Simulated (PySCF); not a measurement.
# C₄H₁₀SSi₂: runs on many settings, part 3 of 3

PySCF 2.14.0. Atoms count from 0.

## Step 5: TDDFT and polarisability: mPW1PW91/ANO-RCC-VDZP

Job settings and geometry (Å):

```
{"job": {"kind": "uv", "xc": "mPW1PW91", "basis": "ANO-RCC-VDZP", "nstates": 1, "ntriplets": 5, "tda": false}, "charge": 0, "multiplicity": 1}
C     -2.617129    -0.414804     0.503742
C     -1.130688    -0.568484     0.535496
S     -0.450550    -1.820415     1.352253
C     -0.318349     0.395159    -0.175151
Si     0.902622    -0.433272    -1.452632
C      2.365348     0.136356    -0.361667
Si     1.199571     1.054824     0.847417
H     -3.101999    -1.200207     1.078339
H     -2.902192     0.555354     0.913788
H     -2.971728    -0.455222    -0.527398
H     -0.940266     1.177643    -0.612867
H      0.696813    -1.868882    -1.586498
H      0.794642     0.254569    -2.741391
H      2.902677    -0.687519     0.098926
H      3.105662     0.756711    -0.858524
H      1.256774     2.515307     0.741647
H      1.201794     0.614912     2.234610
```

Method: TDDFT mPW1PW91/ANO-RCC-VDZP, vertical, gas phase, core orbitals frozen in the response.

Output:

```text
coarse grid: 15416 points
cycle   1  E = -1135.0813610116  dE =  7.048e-01  |g| = 5.172e-01  |ddm| = 5.495e+00
cycle   2  E = -1135.0279217434  dE =  5.344e-02  |g| = 6.707e-01  |ddm| = 1.497e+00
cycle   3  E = -1135.1527478196  dE = -1.248e-01  |g| = 1.482e-01  |ddm| = 9.722e-01
cycle   4  E = -1135.1585153094  dE = -5.767e-03  |g| = 4.550e-02  |ddm| = 2.237e-01
cycle   5  E = -1135.1590599141  dE = -5.446e-04  |g| = 1.405e-02  |ddm| = 6.917e-02
cycle   6  E = -1135.1591181863  dE = -5.827e-05  |g| = 1.690e-03  |ddm| = 1.881e-02
cycle   7  E = -1135.1591190547  dE = -8.684e-07  |g| = 4.675e-04  |ddm| = 2.703e-03
final grid: 134152 points
cycle   8  E = -1135.1579387599  dE = -2.104e-05  |g| = 6.524e-03  |ddm| = 3.397e-02
cycle   9  E = -1135.1579105416  dE =  2.822e-05  |g| = 1.178e-02  |ddm| = 2.123e-02
cycle  10  E = -1135.1579499322  dE = -3.939e-05  |g| = 1.606e-03  |ddm| = 1.557e-02
cycle  11  E = -1135.1579506579  dE = -7.257e-07  |g| = 1.841e-04  |ddm| = 1.927e-03
cycle  12  E = -1135.1579506663  dE = -8.345e-09  |g| = 7.810e-05  |ddm| = 3.138e-04
cycle  13  E = -1135.1579506679  dE = -1.636e-09  |g| = 2.137e-05  |ddm| = 1.004e-04
cycle  14  E = -1135.1579506680  dE = -1.260e-10  |g| = 4.166e-06  |ddm| = 2.500e-05
converged SCF energy = -1135.1579506680

Static polarisability (au): isotropic 109.866, principal 100.981 105.320 123.299

Singlet excitations
state   eV       nm        f      main configurations
  1   2.7937    443.8   0.00002   H->L 1.00

Triplet excitations (Tamm-Dancoff, eV): 2.3934 3.0567 4.6741 5.1800 5.3567
```

Run time: 21 s. Hardware: 1 thread of Arm Neoverse V2, shared host; peak memory 0.85 GiB.

The orbitals next to the gap, with their largest atomic shares:

| orbital | eV | atoms |
| --- | --- | --- |
| HOMO−3 | -8.46 | C3 25 %, C5 22 %, Si6 13 % |
| HOMO−2 | -8.35 | C5 35 %, Si4 19 %, Si6 18 % |
| HOMO−1 | -7.13 | S2 52 %, C3 13 %, C1 12 % |
| HOMO | -6.11 | S2 78 %, C1 8 %, C0 4 % |
| LUMO | -1.62 | C1 39 %, S2 31 %, Si4 6 % |
| LUMO+1 | -0.43 | Si4 26 %, Si6 24 %, C5 8 % |
| LUMO+2 | 0.32 | H14 13 %, Si4 11 %, H10 10 % |

Further results of this job:

| property | computed |
| --- | --- |
| dipole moment (D) | 2.88 |
| polarisability (Å³) | 16.28 |
| HOMO–LUMO gap (eV) | 4.48 |
| −ε(HOMO) (eV) | 6.11 |

## Step 6: Nuclear shieldings: KT3/pcSseg-1 in dichloromethane

Same as in step 5 but for these lines:

```diff
@@ -1,2 +1,2 @@
-{"job": {"kind": "uv", "xc": "mPW1PW91", "basis": "ANO-RCC-VDZP", "nstates": 1, "ntriplets": 5, "tda": false}, "charge": 0, "multiplicity": 1}
+{"job": {"kind": "nmr", "xc": "KT3", "basis": "pcSseg-1", "solvent": "dichloromethane", "pop": false, "scf": {"conv": 1e-08}}, "charge": 0, "multiplicity": 1}
 C     -2.617129    -0.414804     0.503742
```

Level: GIAO KT3/pcSseg-1 NMR shielding, non-relativistic, IEF-PCM dichloromethane.

Output:

```text
final grid: 134152 points
cycle   1  E = -1145.4884097410  dE =  5.301e-01  |g| = 6.369e-01  |ddm| = 3.961e+00
cycle   2  E = -1145.3388563945  dE =  1.496e-01  |g| = 9.417e-01  |ddm| = 1.917e+00
cycle   3  E = -1145.5982439652  dE = -2.594e-01  |g| = 1.123e-01  |ddm| = 1.290e+00
cycle   4  E = -1145.6014466377  dE = -3.203e-03  |g| = 4.373e-02  |ddm| = 1.788e-01
cycle   5  E = -1145.6019315624  dE = -4.849e-04  |g| = 1.478e-02  |ddm| = 6.208e-02
cycle   6  E = -1145.6019652423  dE = -3.368e-05  |g| = 9.515e-03  |ddm| = 2.582e-02
cycle   7  E = -1145.6019925193  dE = -2.728e-05  |g| = 1.135e-03  |ddm| = 1.312e-02
cycle   8  E = -1145.6019928888  dE = -3.696e-07  |g| = 4.020e-04  |ddm| = 1.854e-03
cycle   9  E = -1145.6019929305  dE = -4.166e-08  |g| = 6.894e-05  |ddm| = 4.601e-04
cycle  10  E = -1145.6019929319  dE = -1.381e-09  |g| = 2.176e-05  |ddm| = 1.429e-04
converged SCF energy = -1145.6019929319

GIAO shielding tensors (ppm)
atom      isotropic    diamagn.    paramagn.     s11        s22        s33       span
  0 C      138.465     246.908    -108.442    109.671    125.516    180.209     70.538
  1 C      -70.257     258.487    -328.744   -210.367   -142.387    141.983    352.350
  2 S      -44.037    1062.250   -1106.287   -620.528    -88.933    577.351   1197.879
  3 C      128.378     260.230    -131.852     83.017    150.408    151.709     68.692
  4 Si     373.591     882.955    -509.365    316.368    385.804    418.600    102.232
  5 C      191.642     258.157     -66.515    178.285    196.501    200.141     21.856
  6 Si     376.813     882.872    -506.059    317.647    392.159    420.633    102.986
  7 H       29.091      29.300      -0.209     25.354     29.127     32.793      7.439
  8 H       28.573      29.013      -0.440     25.388     28.097     32.236      6.848
  9 H       28.565      29.143      -0.578     25.480     28.079     32.138      6.658
 10 H       27.477      35.373      -7.896     24.282     27.738     30.410      6.128
 11 H       27.119      30.501      -3.382     24.308     25.816     31.232      6.924
 12 H       26.604      30.248      -3.644     23.585     24.820     31.407      7.822
 13 H       30.752      30.697       0.055     26.843     28.303     37.110     10.267
 14 H       30.987      29.532       1.455     26.968     27.599     38.393     11.425
 15 H       26.664      30.179      -3.515     23.665     24.819     31.510      7.844
 16 H       26.985      30.406      -3.421     24.171     25.757     31.027      6.855
```

It took 18 s on 1 thread of Arm Neoverse V2, shared host; peak memory 0.97 GiB.

The references, computed at this level on geometries of the same kind, shield at (ppm): 1H TMS 31.74, 13C TMS 185.4, 29Si TMS 361.5. Their shielding less the atom's gives the shift. The references are single molecules in the same continuum. Atoms listed in one row are averaged.

| atoms | environment | σ (ppm) | δ (ppm) |
| --- | --- | --- | --- |
| C1 | thiocarbonyl carbon | -70.3 | 255.7 |
| C3 | sp3 CH bonded to 2 Si | 128.4 | 57.0 |
| C0 | methyl carbon | 138.5 | 47.0 |
| C5 | sp3 CH2 bonded to 2 Si | 191.6 | -6.2 |
| H12, H15 | hydrogen on a silicon bonded to 2 C, in a 4-membered ring | 26.63 | 5.11 |
| H11, H16 | hydrogen on a silicon bonded to 2 C, in a 4-membered ring | 27.05 | 4.69 |
| H10 | hydrogen on an sp3 CH bonded to 2 Si | 27.48 | 4.27 |
| H7, H8, H9 | hydrogen on a methyl carbon | 28.74 | 3.00 |
| H13 | hydrogen on an sp3 CH2 bonded to 2 Si | 30.75 | 0.99 |
| H14 | hydrogen on an sp3 CH2 bonded to 2 Si | 30.99 | 0.76 |
| S2 | thione sulfur | -44 | – |
| Si4, Si6 | silicon bonded to 2 C, 2 H, in a 4-membered ring | 375.2 | -13.7 |

Ring of atoms C3, Si4, C5, Si6: NICS(0) 0.7, NICS(1) -0.1, NICS(1)zz 3.7 ppm (means of both faces). The ring holds saturated atoms, so no π current runs round it: these values come from its σ bonds, any local π bonds and neighbouring rings, and say nothing of aromaticity.

## Step 7: Side by side: spin-spin couplings

Couplings (Hz), each a mean over the pairs like the one named, with basis size and wall time:

| run | Si4–H11 | Si4–H12 | C5–H13 | C0–H7 | C3–H10 | C5–H14 | C1–C3 | functions | time |
| --- | --- | --- | --- | --- | --- | --- | --- | --- | --- |
| KT2/pcseg-1 | -229.7 | -188.4 | 132.1 | 133.8 | 130.3 | 128.8 | 40.1 | 160 | 29 s |
| OPBE/6-311G** | -200.0 | -160.4 | 107.7 | 104.4 | 105.0 | 106.0 | 31.4 | 210 | 48 s |

## Step 8: Summary of results

This closing draws on all 3 parts.

```
                                                                                quantity                                               value
                                             largest coupling of the table (KT2/pcseg-1)  1J(Si,H) Si4–H11, -229.7 Hz (mean over like pairs)
                                                  lowest singlet (mPW1PW91/ANO-RCC-VDZP)                         2.79 eV (444 nm), f = 0.000
                                                                          lowest triplet                                             2.39 eV
                                  13C shifts against TMS (KT3/pcSseg-1, dichloromethane)                         255.7, 57.0, 47.0, -6.2 ppm
  1H shifts against TMS (KT3/pcSseg-1, dichloromethane, means over atoms taken as alike)              5.11, 4.69, 4.27, 3.00, 0.99, 0.76 ppm
29Si shifts against TMS (KT3/pcSseg-1, dichloromethane, means over atoms taken as alike)                                           -13.7 ppm
                                         shieldings of S (KT3/pcSseg-1, dichloromethane)                                        S2 -44.0 ppm
                                               range of J(Si4,H11), mean over like pairs                                 -229.7 to -200.0 Hz
                                                           property runs in this session     5, of which 1 failed and 0 gave unsound results
```

**Reading.** Single values in the summary come from the first sound run of each kind (KT2/pcseg-1; mPW1PW91/ANO-RCC-VDZP; KT3/pcSseg-1), which need not be the best level. Of the pairs tabulated at KT2/pcseg-1, Si4–H11 (mean over like pairs) couples most strongly (-229.7 Hz; Fermi contact -229.7 Hz). Couplings across rotatable bonds belong to this one conformer; where others are populated, the observed values are averages. The first singlet state (HOMO→LUMO 1.00) lies at 2.79 eV and is dark. The lowest triplet lies 0.40 eV below the lowest singlet (triplets in Tamm-Dancoff, singlets in full TDDFT). C1 (thiocarbonyl carbon) lies farthest downfield among carbon, at 255.7 ppm; low-lying n→π* states of the double bond to the heteroatom give a large paramagnetic term (-329 ppm). At KT3/pcSseg-1: Shielding is most anisotropic at S2 (span 1198 ppm, paramagnetic term -1106 ppm). The coupling Si4–H11, as a mean over pairs of its kind, runs from -229.7 Hz (KT2/pcseg-1) to -200.0 Hz (OPBE/6-311G**). Couplings from bases without tight functions are rough.
